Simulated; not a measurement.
Run this with the DFT code, driven from Python and show what comes out.

`c2h4alcl.py`
```python
'''Potential curve of C2H4AlCl along one bond.'''

import dft as az
from ase import Atoms
import numpy as np

BASIS_SET = 'cc-pVDZ'
LEVEL = 'mp2'


def main() -> None:
    atoms = Atoms(['C', 'C', 'Al', 'Cl', 'H', 'H', 'H', 'H'], positions=[
        (-0.3252, 1.2983, -0.2954),
        (0.4298, 0.5016, 0.3412),
        (0.1916, -1.4517, 0.181),
        (-1.3033, -2.2939, -1.0728),
        (-1.1725, 0.9656, -0.9574),
        (-0.2357, 2.4307, -0.2092),
        (1.255, 0.897, 0.9734),
        (1.2524, -2.4048, 0.9835),
    ])
    molecule = az.Crystal.molecule_from_ase(atoms)

    symbols = [site.symbol for site in molecule.cartesian_sites]
    start = np.array([site.position_ang for site in molecule.cartesian_sites])
    axis = (start[5] - start[0]) / np.linalg.norm(start[5] - start[0])
    moving = [5]
    lengths, energies = [0.97, 1.05, 1.14, 1.25, 1.42, 1.71, 2.05, 2.51], []
    for length in lengths:
        xyz = start.copy()
        xyz[moving] += (length - np.linalg.norm(start[5] - start[0])) * axis
        point = az.Crystal.molecule()
        for symbol, place in zip(symbols, xyz):
            point = point.atom(symbol, place.tolist())
        job = (
            point.calculation()
            .basis(gaussian=BASIS_SET)
            .correlation(LEVEL)
        )
        data = job.run().report
        energies.append(data['free_energy_ev'])
        print(f'r = {length:6.3f} A  E = {energies[-1]:.5f} eV  <S^2> = {abs(data["mean_field"]["state"]["spin_squared"]):.3f}')

    print('energy above the lowest point (eV):', [round(e - min(energies), 3) for e in energies])


if __name__ == '__main__':
    main()
```

`python c2h4alcl.py` gives:
```text
r =  0.970 A  E = -21224.15095 eV  <S^2> = 0.000
r =  1.050 A  E = -21224.48848 eV  <S^2> = 0.000
r =  1.140 A  E = -21224.51813 eV  <S^2> = 0.000
r =  1.250 A  E = -21224.25799 eV  <S^2> = 0.000
r =  1.420 A  E = -21223.55641 eV  <S^2> = 0.000
r =  1.710 A  E = -21222.19519 eV  <S^2> = 0.000
r =  2.050 A  E = -21220.83754 eV  <S^2> = 0.000
r =  2.510 A  E = -21219.57808 eV  <S^2> = 0.000
energy above the lowest point (eV): [0.367, 0.03, 0.0, 0.26, 0.962, 2.323, 3.681, 4.94]
```

Caveats:
- Total energies depend on the basis set; only differences at equal settings carry meaning.
- The rest of the molecule is held rigid at a force-field or estimated start geometry, and the basis set is modest; single-reference methods fail as a bond breaks.
- The orbitals are restricted, so S² is zero by construction.
- Toward dissociation an unrestricted state can lie under the restricted one, by tenths of an eV for polar bonds under a functional and by 1 to 2 eV or more for others.
- S² is that of the Hartree-Fock reference.
- Finished in 12 s on 1 thread of Arm Neoverse V1, with other jobs on the host, peak memory 0.23 GiB.
